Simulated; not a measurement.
# Zr3O: one candidate structure, part 2 of 4

Where does Zr3O go from the start given, Ni3Sn (D0_19) type (P6_3/mmc, No. 194)?

DFT PBE, scalar-relativistic, plane waves, PAW. The steps go on from the part before.

**3. Coarse relaxation**

input.yaml

```yaml
crystal:
  lattice:
    - [5.9307286752, 0.0, 0.0]
    - [-2.9653643376, 5.1361616957, 0.0]
    - [0.0, 0.0, 4.7603248277]
  atoms:
    - { symbol: Zr, position: [0.833, 0.666, 0.25] }
    - { symbol: Zr, position: [0.167, 0.833, 0.75] }
    - { symbol: Zr, position: [0.334, 0.167, 0.25] }
    - { symbol: Zr, position: [0.167, 0.334, 0.75] }
    - { symbol: Zr, position: [0.833, 0.167, 0.25] }
    - { symbol: Zr, position: [0.666, 0.833, 0.75] }
    - { symbol: O, position: [0.3333333333, 0.6666666667, 0.25] }
    - { symbol: O, position: [0.6666666667, 0.3333333333, 0.75] }
basis:
  ecutwfc: 420
kpoints:
  mp_grid: { grid: [3, 3, 4] }
hamiltonian:
  xc: pbe
scf:
  occupations: { method: gaussian, width: 0.1 }
  lower_state_search: "off"
output:
  forces: true
  stress: true
  eigenvalues: true
relax:
  adjacent_minimum: "off"
  f_tol: 0.04
  max_steps: 70
  cell: { stress_tol: 0.4 }
```

On the command line:

```bash
> dft run input.yaml --threads 1 --pin off --max-ram 2560MiB --backend cpu --events-out ev --progress --plain --runs-dir out
```

What it wrote:

```text
Warning: RAYON_NUM_THREADS=1 ignored (pool sized by the plan → 1); use --threads N
Engine: dft, aarch64-unknown-linux-gnu
Pseudopotentials: kind: paw
Pseudopotential: Zr, paw, valence charge 12, recommended cutoff 420 eV (normal), Zr.paw
Pseudopotential: O, paw, valence charge 6, recommended cutoff 420 eV (normal), O.paw
Functional definition: PBE
  parameter kappa = 0.804
  parameter beta = 0.06672455060314922
  exchange = pbe_x(kappa = kappa, mu = beta*pi^2/3)
  correlation = pbe_c(beta = beta)
Crystal: 8 atoms, lattice volume = 145.005 Å³
Basis set: ecut = 420 eV, 2835 PW (Γ), exchange–correlation on 80×80×64 points (8 copies of the dense FFT grid, shifted against one another)
Bands: 51, of which v1, the nominal top of the filled ones, is band 42 counted from 1 (41 counted from 0)
Symmetry: 24 space group operations
Space group: P63/mmc (ITA 194), of the structure as read, at distance tolerance 5.3e-5 Å
k-points: 9 of 36
Non-local potential: Zr, projectors of the file, l = 0: 3, l = 1: 2, l = 2: 2, l = 3: 2
Non-local potential: O, projectors of the file, l = 0: 2, l = 1: 2, l = 2: 1
PAW form: soft (Blöchl's): semilocal exchange-correlation on the pseudo side does not see the compensation charge
PAW one-centre angular grid: Zr, 590 points (default); XC on 64 Gauss nodes
PAW one-centre angular grid: O, 110 points (default); XC on 64 Gauss nodes
Initial density: superposition of atomic densities (neutral atoms: chi_scale 0, normalization atom), corrected by the library's trained network
Initial wavefunctions: pseudopotential atomic-orbital guess
Functional: x = pbe(κ = 0.804, μ = 0.2195149727645171), c = pbe(β = 0.06672455060314922)
SCF iter   1: F=—  HF=-26231.596852 eV  |F-HF|=—  |Δ(HF+E_count)|=         —  Δρ=1.08e-2  dr2=2.31e-1  ethr=1.77e-3  ⟨swp⟩=5.4  Hψ=1757  notcnv=0
preconditioner: auto → Kerker (q_TF=auto, 2.491 Å⁻¹)  [metal: Δε(μ)=0.041 eV  Ē_g=5.367 eV  σ=0.100 eV  W_gap=0.23  n_scr=32 (ndim 8)  ℏωp=18.5 eV  f_vac=0.000  D(μ)=14.27/eV (n_scr^D=186)]
SCF iter   2: F=—  HF=-26231.573181 eV  |F-HF|=—  |Δ(HF+E_count)|=   2.37e-2  Δρ=5.61e-3  dr2=6.23e-2  ethr=2.75e-4  ⟨swp⟩=1.0  Hψ=531  notcnv=0
SCF iter   3: F=—  HF=-26231.563216 eV  |F-HF|=—  |Δ(HF+E_count)|=   9.96e-3  Δρ=1.33e-3  dr2=4.92e-3  ethr=7.42e-5  ⟨swp⟩=2.0  Hψ=527  notcnv=0
SCF iter   4: F=—  HF=-26231.562633 eV  |F-HF|=—  |Δ(HF+E_count)|=   5.83e-4  Δρ=3.57e-4  dr2=1.45e-4  ethr=5.85e-6  ⟨swp⟩=2.0  Hψ=561  notcnv=0
SCF iter   5: F=—  HF=-26231.562663 eV  |F-HF|=—  |Δ(HF+E_count)|=   3.04e-5  Δρ=5.63e-5  dr2=3.29e-6  ethr=1.72e-7  ⟨swp⟩=2.0  Hψ=598  notcnv=0
SCF iter   6: F=—  HF=-26231.562748 eV  |F-HF|=—  |Δ(HF+E_count)|=   8.50e-5  Δρ=9.82e-6  dr2=1.29e-7  ethr=3.92e-9  ⟨swp⟩=2.0  Hψ=807  notcnv=0
SCF iter   7: F=-26231.562748 eV  HF=-26231.562748 eV  |F-HF|=6.55e-10  |Δ(HF+E_count)|=   1.47e-8  Δρ=2.14e-6  dr2=6.91e-9  ethr=1.19e-10  ⟨swp⟩=9.1  Hψ=1588  notcnv=0
SCF 1 converged in 7 iterations: F = -26231.562748 eV  dr2 = 6.91e-9
relax step   1: F+E_penalty+E_count = -26231.56274839 eV  Δ(F+E_penalty+E_count) = +0.000e0 eV  max|allowed force component| = 7.254e-1 eV/Å  Δτ_max = 0.0000 Å  P = +1.624 GPa  Ω = 145.005 Å³  (7 SCF iters, dr2 threshold 1.00e-7 eV, accepted)
Crystal: 8 atoms, lattice volume = 149.624 Å³
Basis set: ecut = 420 eV, 2909 PW (Γ), exchange–correlation on 80×80×64 points (8 copies of the dense FFT grid, shifted against one another)
Initial density: handed on by an earlier stage of this run
Initial wavefunctions: those handed on with the density
SCF iter   1: F=—  HF=-26232.620960 eV  |F-HF|=—  |Δ(HF+E_count)|=         —  Δρ=4.12e-2  dr2=8.43e0  ethr=3.10e-3  ⟨swp⟩=8.1  Hψ=1812  notcnv=0
preconditioner: auto → Kerker (q_TF=auto, 2.478 Å⁻¹)  [metal: Δε(μ)=0.068 eV  Ē_g=3.558 eV  σ=0.100 eV  W_gap=0.36  n_scr=32 (ndim 8)  ℏωp=17.2 eV  f_vac=0.000  D(μ)=7.92/eV (n_scr^D=70)]
SCF iter   2: F=—  HF=-26231.369751 eV  |F-HF|=—  |Δ(HF+E_count)|=    1.25e0  Δρ=2.20e-2  dr2=2.68e0  ethr=3.10e-3  ⟨swp⟩=2.0  Hψ=691  notcnv=0  defer=11
SCF iter   3: F=—  HF=-26230.810930 eV  |F-HF|=—  |Δ(HF+E_count)|=   5.59e-1  Δρ=3.37e-3  dr2=4.12e-2  ethr=3.10e-3  ⟨swp⟩=2.1  Hψ=628  notcnv=0  defer=11
SCF iter   4: F=—  HF=-26230.799845 eV  |F-HF|=—  |Δ(HF+E_count)|=   1.11e-2  Δρ=1.42e-3  dr2=4.70e-3  ethr=4.90e-5  ⟨swp⟩=2.0  Hψ=628  notcnv=0  defer=11
SCF iter   5: F=—  HF=-26230.798588 eV  |F-HF|=—  |Δ(HF+E_count)|=   1.26e-3  Δρ=3.17e-4  dr2=1.93e-4  ethr=5.59e-6  ⟨swp⟩=2.0  Hψ=612  notcnv=0  defer=11
SCF iter   6: F=—  HF=-26230.798921 eV  |F-HF|=—  |Δ(HF+E_count)|=   3.33e-4  Δρ=8.72e-5  dr2=1.50e-5  ethr=2.29e-7  ⟨swp⟩=2.0  Hψ=565  notcnv=0  defer=11
SCF iter   7: F=-26230.798919 eV  HF=-26230.798920 eV  |F-HF|=1.08e-7  |Δ(HF+E_count)|=   1.46e-6  Δρ=1.66e-5  dr2=4.60e-7  ethr=9.52e-10  ⟨swp⟩=9.1  Hψ=2156  notcnv=0
SCF 2 converged in 7 iterations: F = -26230.798919 eV  dr2 = 4.60e-7
relax step   2: F+E_penalty+E_count = -26230.79891940 eV  Δ(F+E_penalty+E_count) = +7.638e-1 eV  max|allowed force component| = 2.314e0 eV/Å  Δτ_max = 0.1527 Å  P = -1.103 GPa  Ω = 149.624 Å³  energy of the carried Pulay correction = -5.545e-3 eV  (7 SCF iters, dr2 threshold 8.00e-7 eV, rejected (line search))
Crystal: 8 atoms, lattice volume = 147.958 Å³
Basis set: ecut = 420 eV, 2873 PW (Γ), exchange–correlation on 80×80×64 points (8 copies of the dense FFT grid, shifted against one another)
SCF iter   1: F=—  HF=-26232.643613 eV  |F-HF|=—  |Δ(HF+E_count)|=         —  Δρ=3.05e-2  dr2=4.49e0  ethr=3.10e-3  ⟨swp⟩=8.4  Hψ=1661  notcnv=0
preconditioner: auto → Kerker (q_TF=auto, 2.483 Å⁻¹)  [metal: Δε(μ)=0.062 eV  Ē_g=5.220 eV  σ=0.100 eV  W_gap=0.34  n_scr=32 (ndim 8)  ℏωp=18.3 eV  f_vac=0.000  D(μ)=11.02/eV (n_scr^D=130)]
SCF iter   2: F=—  HF=-26231.983448 eV  |F-HF|=—  |Δ(HF+E_count)|=   6.60e-1  Δρ=1.64e-2  dr2=1.47e0  ethr=3.10e-3  ⟨swp⟩=1.9  Hψ=581  notcnv=0  defer=9
SCF iter   3: F=—  HF=-26231.689888 eV  |F-HF|=—  |Δ(HF+E_count)|=   2.94e-1  Δρ=2.36e-3  dr2=7.71e-3  ethr=1.75e-3  ⟨swp⟩=2.0  Hψ=619  notcnv=0  defer=13
SCF iter   4: F=—  HF=-26231.686993 eV  |F-HF|=—  |Δ(HF+E_count)|=   2.89e-3  Δρ=9.10e-4  dr2=2.70e-3  ethr=9.18e-6  ⟨swp⟩=2.1  Hψ=682  notcnv=0  defer=14
SCF iter   5: F=—  HF=-26231.686565 eV  |F-HF|=—  |Δ(HF+E_count)|=   4.28e-4  Δρ=1.74e-4  dr2=1.05e-4  ethr=3.21e-6  ⟨swp⟩=2.0  Hψ=543  notcnv=0  defer=14
SCF iter   6: F=—  HF=-26231.686548 eV  |F-HF|=—  |Δ(HF+E_count)|=   1.65e-5  Δρ=3.83e-5  dr2=2.84e-6  ethr=1.25e-7  ⟨swp⟩=2.0  Hψ=565  notcnv=0  defer=14
SCF iter   7: F=—  HF=-26231.686769 eV  |F-HF|=—  |Δ(HF+E_count)|=   2.20e-4  Δρ=8.06e-6  dr2=9.21e-8  ethr=3.38e-9  ⟨swp⟩=2.0  Hψ=591  notcnv=0  defer=14
SCF iter   8: F=-26231.686769 eV  HF=-26231.686769 eV  |F-HF|=8.22e-10  |Δ(HF+E_count)|=   6.53e-9  Δρ=1.44e-6  dr2=3.43e-9  ethr=6.10e-12  ⟨swp⟩=10.8  Hψ=1957  notcnv=0
SCF 3 converged in 8 iterations: F = -26231.686769 eV  dr2 = 3.43e-9
relax step   3: F+E_penalty+E_count = -26231.68676862 eV  Δ(F+E_penalty+E_count) = -1.240e-1 eV  max|allowed force component| = 3.147e-2 eV/Å  Δτ_max = 0.0345 Å  P = -0.847 GPa  Ω = 147.958 Å³  energy of the carried Pulay correction = -3.565e-3 eV  (8 SCF iters, accepted)
Crystal: 8 atoms, lattice volume = 146.795 Å³
Basis set: ecut = 420 eV, 2849 PW (Γ), exchange–correlation on 80×80×64 points (8 copies of the dense FFT grid, shifted against one another)
iter 1 solved again at ethr=3.85e-5 eV; its pass at ethr=3.10e-3 eV (dr2=3.23e-2 eV) is discarded
SCF iter   1: F=—  HF=-26231.712348 eV  |F-HF|=—  |Δ(HF+E_count)|=         —  Δρ=3.42e-3  dr2=3.19e-2  ethr=3.85e-5  ⟨swp⟩=1.3  Hψ=1979  notcnv=0
preconditioner: auto → Kerker (q_TF=auto, 2.486 Å⁻¹)  [metal: Δε(μ)=0.035 eV  Ē_g=5.258 eV  σ=0.100 eV  W_gap=0.20  n_scr=32 (ndim 8)  ℏωp=18.4 eV  f_vac=0.000  D(μ)=12.66/eV (n_scr^D=150)]
SCF iter   2: F=—  HF=-26231.708262 eV  |F-HF|=—  |Δ(HF+E_count)|=   4.09e-3  Δρ=1.42e-3  dr2=7.77e-3  ethr=3.80e-5  ⟨swp⟩=1.6  Hψ=468  notcnv=0
SCF iter   3: F=—  HF=-26231.706554 eV  |F-HF|=—  |Δ(HF+E_count)|=   1.71e-3  Δρ=3.98e-4  dr2=7.55e-4  ethr=9.25e-6  ⟨swp⟩=1.8  Hψ=483  notcnv=0
SCF iter   4: F=—  HF=-26231.706645 eV  |F-HF|=—  |Δ(HF+E_count)|=   9.04e-5  Δρ=1.11e-4  dr2=1.85e-5  ethr=8.99e-7  ⟨swp⟩=2.0  Hψ=563  notcnv=0
iter 5 did not close the SCF: its close was put off for the readings that it lacked (scf_convergence_deferred on its scf_iter line)
SCF iter   5: F=-26231.706644 eV  HF=-26231.706644 eV  |F-HF|=5.29e-8  |Δ(HF+E_count)|=   4.38e-7  Δρ=1.95e-5  dr2=4.77e-7  ethr=2.20e-8  ⟨swp⟩=2.0  Hψ=626  notcnv=0
SCF iter   6: F=-26231.706644 eV  HF=-26231.706644 eV  |F-HF|=1.84e-9  |Δ(HF+E_count)|=   1.38e-7  Δρ=2.84e-6  dr2=1.38e-8  ethr=5.67e-10  ⟨swp⟩=4.1  Hψ=1592  notcnv=0
SCF 4 converged in 6 iterations: F = -26231.706644 eV  dr2 = 1.38e-8
relax step   4: F+E_penalty+E_count = -26231.70664445 eV  Δ(F+E_penalty+E_count) = -1.988e-2 eV  max|allowed force component| = 7.448e-2 eV/Å  Δτ_max = 0.0019 Å  P = -0.210 GPa  Ω = 146.795 Å³  energy of the carried Pulay correction = -2.169e-3 eV  (6 SCF iters, dr2 threshold 8.00e-7 eV, accepted)
Crystal: 8 atoms, lattice volume = 146.624 Å³
Basis set: ecut = 420 eV, 2837 PW (Γ), exchange–correlation on 80×80×64 points (8 copies of the dense FFT grid, shifted against one another)
iter 1 solved again at ethr=2.57e-5 eV; its pass at ethr=3.10e-3 eV (dr2=2.16e-2 eV) is discarded
SCF iter   1: F=—  HF=-26231.721782 eV  |F-HF|=—  |Δ(HF+E_count)|=         —  Δρ=2.52e-3  dr2=2.09e-2  ethr=2.57e-5  ⟨swp⟩=1.2  Hψ=2061  notcnv=0
preconditioner: auto → Kerker (q_TF=auto, 2.486 Å⁻¹)  [metal: Δε(μ)=0.063 eV  Ē_g=5.270 eV  σ=0.100 eV  W_gap=0.33  n_scr=26 (ndim 8)  ℏωp=18.4 eV  f_vac=0.000  D(μ)=12.16/eV (n_scr^D=138)]
SCF iter   2: F=—  HF=-26231.718921 eV  |F-HF|=—  |Δ(HF+E_count)|=   2.86e-3  Δρ=1.46e-3  dr2=8.05e-3  ethr=2.49e-5  ⟨swp⟩=1.0  Hψ=459  notcnv=0
SCF iter   3: F=—  HF=-26231.716907 eV  |F-HF|=—  |Δ(HF+E_count)|=   2.01e-3  Δρ=2.34e-4  dr2=1.69e-4  ethr=9.58e-6  ⟨swp⟩=2.0  Hψ=567  notcnv=0
SCF iter   4: F=—  HF=-26231.717188 eV  |F-HF|=—  |Δ(HF+E_count)|=   2.81e-4  Δρ=9.93e-5  dr2=1.12e-5  ethr=2.01e-7  ⟨swp⟩=2.0  Hψ=558  notcnv=0
iter 5 did not close the SCF: its close was put off for the readings that it lacked (scf_convergence_deferred on its scf_iter line)
SCF iter   5: F=-26231.717187 eV  HF=-26231.717188 eV  |F-HF|=3.21e-7  |Δ(HF+E_count)|=   5.85e-7  Δρ=1.89e-5  dr2=6.21e-7  ethr=1.34e-8  ⟨swp⟩=2.0  Hψ=602  notcnv=0
SCF iter   6: F=-26231.717188 eV  HF=-26231.717188 eV  |F-HF|=1.23e-9  |Δ(HF+E_count)|=   6.58e-9  Δρ=3.07e-6  dr2=1.25e-8  ethr=7.39e-10  ⟨swp⟩=3.3  Hψ=1582  notcnv=0
SCF 5 converged in 6 iterations: F = -26231.717188 eV  dr2 = 1.25e-8
relax step   5: F+E_penalty+E_count = -26231.71718769 eV  Δ(F+E_penalty+E_count) = -1.054e-2 eV  max|allowed force component| = 2.819e-2 eV/Å  Δτ_max = 0.0103 Å  P = -0.030 GPa  Ω = 146.624 Å³  energy of the carried Pulay correction = -1.963e-3 eV  (6 SCF iters, dr2 threshold 7.06e-7 eV, accepted)
Basis set: ecut = 420 eV, 2837 PW (Γ), exchange–correlation on 80×80×72 points (8 copies of the dense FFT grid, shifted against one another)
Initial wavefunctions: pseudopotential atomic-orbital guess (no wavefunctions were taken with the density)
iter 1 solved again at ethr=5.67e-8 eV; its pass at ethr=3.10e-3 eV (dr2=4.77e-5 eV) is discarded
SCF iter   1: F=—  HF=-26231.723053 eV  |F-HF|=—  |Δ(HF+E_count)|=         —  Δρ=2.53e-4  dr2=1.28e-5  ethr=5.67e-8  ⟨swp⟩=3.3  Hψ=3115  notcnv=0
preconditioner: auto → Kerker (q_TF=auto, 2.486 Å⁻¹)  [metal: Δε(μ)=0.046 eV  Ē_g=5.279 eV  σ=0.100 eV  W_gap=0.24  n_scr=26 (ndim 8)  ℏωp=18.4 eV  f_vac=0.000  D(μ)=12.52/eV (n_scr^D=138)]
SCF iter   2: F=—  HF=-26231.723054 eV  |F-HF|=—  |Δ(HF+E_count)|=   8.21e-7  Δρ=1.27e-4  dr2=2.56e-6  ethr=1.53e-8  ⟨swp⟩=2.0  Hψ=551  notcnv=0
SCF iter   3: F=—  HF=-26231.723074 eV  |F-HF|=—  |Δ(HF+E_count)|=   2.07e-5  Δρ=1.58e-5  dr2=5.05e-8  ethr=3.05e-9  ⟨swp⟩=2.0  Hψ=616  notcnv=0
SCF iter   4: F=—  HF=-26231.723075 eV  |F-HF|=—  |Δ(HF+E_count)|=   3.25e-7  Δρ=2.23e-6  dr2=5.19e-9  ethr=6.01e-11  ⟨swp⟩=2.0  Hψ=616  notcnv=0
iter 5 did not close the SCF: its close was put off for the readings that it lacked (scf_convergence_deferred on its scf_iter line)
SCF iter   5: F=-26231.723075 eV  HF=-26231.723075 eV  |F-HF|=7.28e-12  |Δ(HF+E_count)|=   2.87e-9  Δρ=4.14e-7  dr2=2.80e-10  ethr=6.17e-12  ⟨swp⟩=2.0  Hψ=600  notcnv=0
SCF iter   6: F=-26231.723075 eV  HF=-26231.723075 eV  |F-HF|=0.00e0  |Δ(HF+E_count)|=  2.18e-11  Δρ=6.72e-8  dr2=3.91e-12  ethr=1.00e-12  ⟨swp⟩=3.2  Hψ=1440  notcnv=0
SCF 6 converged in 6 iterations: F = -26231.723075 eV  dr2 = 3.91e-12
relax step   6: F+E_penalty+E_count = -26231.72307460 eV  Δ(F+E_penalty+E_count) = -5.887e-3 eV  max|allowed force component| = 2.915e-2 eV/Å  Δτ_max = 0.0000 Å  P = +0.024 GPa  Ω = 146.624 Å³  stress off target by 1.46e-1 GPa  SCF on the basis re-selected at this cell (its energy is not comparable with the rows above)  (6 SCF iters)
basis re-selected at this cell: Δ(F+E_penalty+E_count) = -5.887e-3 eV, ΔP = +0.053 GPa vs the last step (what re-selecting the basis moved, of the pressure what is left beyond the Pulay correction that the steps carried, after the strain that the cell walked since its last selection, with what the two solves' SCF thresholds leave and, on support functions, any second-order correction that the steps lacked; it is no measure of the basis error at this ecutwfc). The dense FFT grid was sized anew with the basis: this SCF ran on 40×40×36 points, the steps before it on 40×40×32, so part of this shift can come from that change (see relax.cell in the input reference). This SCF's stress stands 1.46e-1 GPa from its target on what of the cell is left free (relax.cell.stress_tol is 4.00e-1 GPa) and its largest allowed force component is 2.91e-2 eV/Å (relax.f_tol is 4.00e-2 eV/Å): within both
SCF converged after 6 iterations
Free energy (F): -26231.723075 eV
Harris-Foulkes:  -26231.723075 eV  (|F-HF|=0.00e0)
Internal energy: -26231.660444 eV  (E = F + TS)
E sigma→0 (E₀):  -26231.691759 eV
Entropy (-TS):   -0.062631 eV (-7.829 meV/atom)
Fermi energy:    14.149695 eV
--- Per-component energies (eV) ---
  E_band       = -494.265574
  E_kinetic    = 2351.131533
  E_local      = -4144.505886  (includes V_loc(G=0)·N_el)
  E_nonlocal   = 589.090188
  E_hartree    = 1299.525645
  E_xc         = -1117.453927
  E_vxc        = -1334.204950  (∫ρ·V_xc dr)
  E_paw        = -18040.950209  (= ΣΔE_a)
  E_vpaw       = -554.832392  (= ΣTr[D̂ρ^β])
  E_aug_tail   = 0.004649  (compensation charges beyond the density's cutoff)
  E_ewald      = -7168.502436
  E_smearing   = -0.062631  (= −TS)
  E_closure    = 0.000000  (closes the sum)
  Σ components = -26231.723075   (vs F -26231.723075, Δ=0.00e0)
--- Forces (eV/Å), atoms counted from 1 ---
  atom   1  Zr     0.00000000     0.02914769     0.00000000
  atom   2  Zr    -0.02524264     0.01457384    -0.00000000
  atom   3  Zr    -0.02524264    -0.01457384     0.00000000
  atom   4  Zr    -0.00000000    -0.02914769    -0.00000000
  atom   5  Zr     0.02524264    -0.01457384     0.00000000
  atom   6  Zr     0.02524264     0.01457384    -0.00000000
  atom   7  O     -0.00000000    -0.00000000    -0.00000000
  atom   8  O     -0.00000000     0.00000000     0.00000000
  max |Σ_I F_I| component: 3.59e-17 eV/Å
--- Stress (GPa, compression-positive) ---
       -0.037447      -0.000000       0.000000
        0.000000      -0.037447      -0.000000
        0.000000      -0.000000       0.146195
  P = ⅓ Tr σ = 0.0238 GPa (0.238 kbar)
--- Band table (eV; the first three rows and the last of 9) ---
  k-point 0: bands = ["-34.5029", "-34.3148", "-34.2404", "-34.2404", "-34.1505", "-34.1505", "-13.3870", "-13.1202", "-13.0927", "-12.8729", "-12.8729", "-12.7745", "-12.7745", "-12.5890", "-12.5890", "-12.2233", "-12.0678", "-12.0678", "-11.9735", "-11.8907", "-11.7193", "-11.7193", "-11.7189", "-11.7189", "-3.7519", "-3.6948", "9.5796", "10.0173", "10.1189", "10.1189", "10.2862", "10.2862", "10.3001", "11.6925", "12.0695", "12.3186", "12.3186", "12.3307", "12.9843", "12.9843", "13.0315", "13.0315", "13.6606", "14.9814", "14.9814", "15.2695", "15.3980", "16.1251", "16.1251", "16.5081", "17.3683"]
  k-point 1: bands = ["-34.4758", "-34.3428", "-34.2273", "-34.2273", "-34.1637", "-34.1637", "-13.3661", "-13.2367", "-12.9772", "-12.9772", "-12.8662", "-12.8662", "-12.8594", "-12.3852", "-12.3852", "-12.1760", "-12.1293", "-12.0602", "-12.0602", "-11.9409", "-11.7224", "-11.7224", "-11.7200", "-11.7200", "-3.7299", "-3.6956", "9.4137", "9.8151", "10.1576", "10.1576", "10.4053", "10.4053", "11.1673", "11.3312", "12.1021", "12.1021", "12.4086", "12.4904", "12.5193", "12.5193", "13.7580", "13.7580", "14.0745", "14.0745", "14.1304", "14.1490", "15.7828", "16.5391", "16.7241", "16.7241", "17.3537"]
  k-point 2: bands = ["-34.4097", "-34.4097", "-34.1955", "-34.1955", "-34.1955", "-34.1955", "-13.3130", "-13.3130", "-12.9902", "-12.9902", "-12.9902", "-12.9902", "-12.4917", "-12.4917", "-12.1447", "-12.1447", "-12.1447", "-12.1447", "-12.0599", "-12.0599", "-11.7250", "-11.7250", "-11.7250", "-11.7250", "-3.7025", "-3.7025", "9.5263", "9.5263", "10.3289", "10.3289", "10.3289", "10.3289", "11.5507", "11.5507", "12.3532", "12.3532", "12.3532", "12.3532", "12.7375", "12.7375", "13.4845", "13.4845", "13.4845", "13.4845", "13.7362", "13.7362", "16.5424", "16.5424", "17.1837", "17.1837", "17.1837"]
  k-point 8: bands = ["-34.3225", "-34.3225", "-34.2853", "-34.2853", "-34.1958", "-34.1958", "-12.9243", "-12.9243", "-12.8600", "-12.8600", "-12.7789", "-12.7789", "-12.4790", "-12.4790", "-12.4290", "-12.4290", "-12.2347", "-12.2347", "-12.1302", "-12.1302", "-11.9977", "-11.9977", "-11.8616", "-11.8616", "-3.6429", "-3.6429", "9.3339", "9.3339", "9.7546", "9.7546", "10.1227", "10.1227", "12.1013", "12.1013", "13.3382", "13.3382", "13.3718", "13.3718", "13.7003", "13.7003", "14.5064", "14.5064", "14.5531", "14.5531", "14.8763", "14.8763", "15.0186", "15.0186", "15.9822", "15.9822", "16.4625"]
--- Relaxed structure (5 steps of the walk, 4 accepted, 1 SCFs on fresh bases) ---
  F+E_penalty+E_count = -26231.72307460 eV   max|allowed force component| = 2.915e-2 eV/Å   (the final SCF, on the basis selected at the relaxed cell)
  cell:  # Å, volume = 146.6239 Å³
    - [5.8243483800720774, 6.5224188677572535e-34, -4.348279245171502e-34]
    - [-2.9121741900360387, 5.044033657633161, 8.450340104364322e-34]
    - [0.0, 5.816941667182286e-34, 4.990907018631731]
  atoms:
    - { symbol: Zr, position: [0.830827999216879, 0.6616559984337581, 0.25] }
    - { symbol: Zr, position: [0.16917200078312108, 0.8308279992168791, 0.75] }
    - { symbol: Zr, position: [0.3383440015662421, 0.1691720007831211, 0.25] }
    - { symbol: Zr, position: [0.16917200078312108, 0.33834400156624217, 0.75] }
    - { symbol: Zr, position: [0.830827999216879, 0.1691720007831211, 0.25] }
    - { symbol: Zr, position: [0.6616559984337581, 0.8308279992168791, 0.75] }
    - { symbol: O, position: [0.3333333333333334, 0.666666666666667, 0.25] }
    - { symbol: O, position: [0.6666666666666669, 0.3333333333333334, 0.75] }
```

Wall time 25 s (1 thread of Arm Neoverse V2, shared host); peak memory 0.4 GiB.

Step by step:

```csv
step,energy from step 1 (eV/cell),largest force component (eV/Å),pressure (GPa),volume (Å³)
1,0.0000,0.7254,1.62,145.01
2,0.7638,2.3140,-1.10,149.62
3,-0.1240,0.0315,-0.85,147.96
4,-0.1439,0.0745,-0.21,146.79
5,-0.1544,0.0282,-0.03,146.62
6,-0.1603,0.0291,0.02,146.62
```

Step 1 is the start. Step 6 repeats the geometry before it on a plane-wave basis chosen anew for that cell, so its energy need not be comparable with the rows above. Step 2 was tried and not accepted.

|  | before | after | change |
| --- | --- | --- | --- |
| a (Å) | 5.931 | 5.824 | -1.8 % |
| b (Å) | 5.931 | 5.824 | -1.8 % |
| c (Å) | 4.760 | 4.991 | +4.8 % |
| volume (Å³/atom) | 18.13 | 18.33 | +1.1 % |
| shortest distance (Å) | 2.930 | 2.868 | -2.1 % |
| space group (0.01 Å) | P6_3/mmc | P6_3/mmc | same |

Forces and stress were held to the start's 24 operations: a distortion of lower symmetry was not tested.

[end of part 2 of 4]
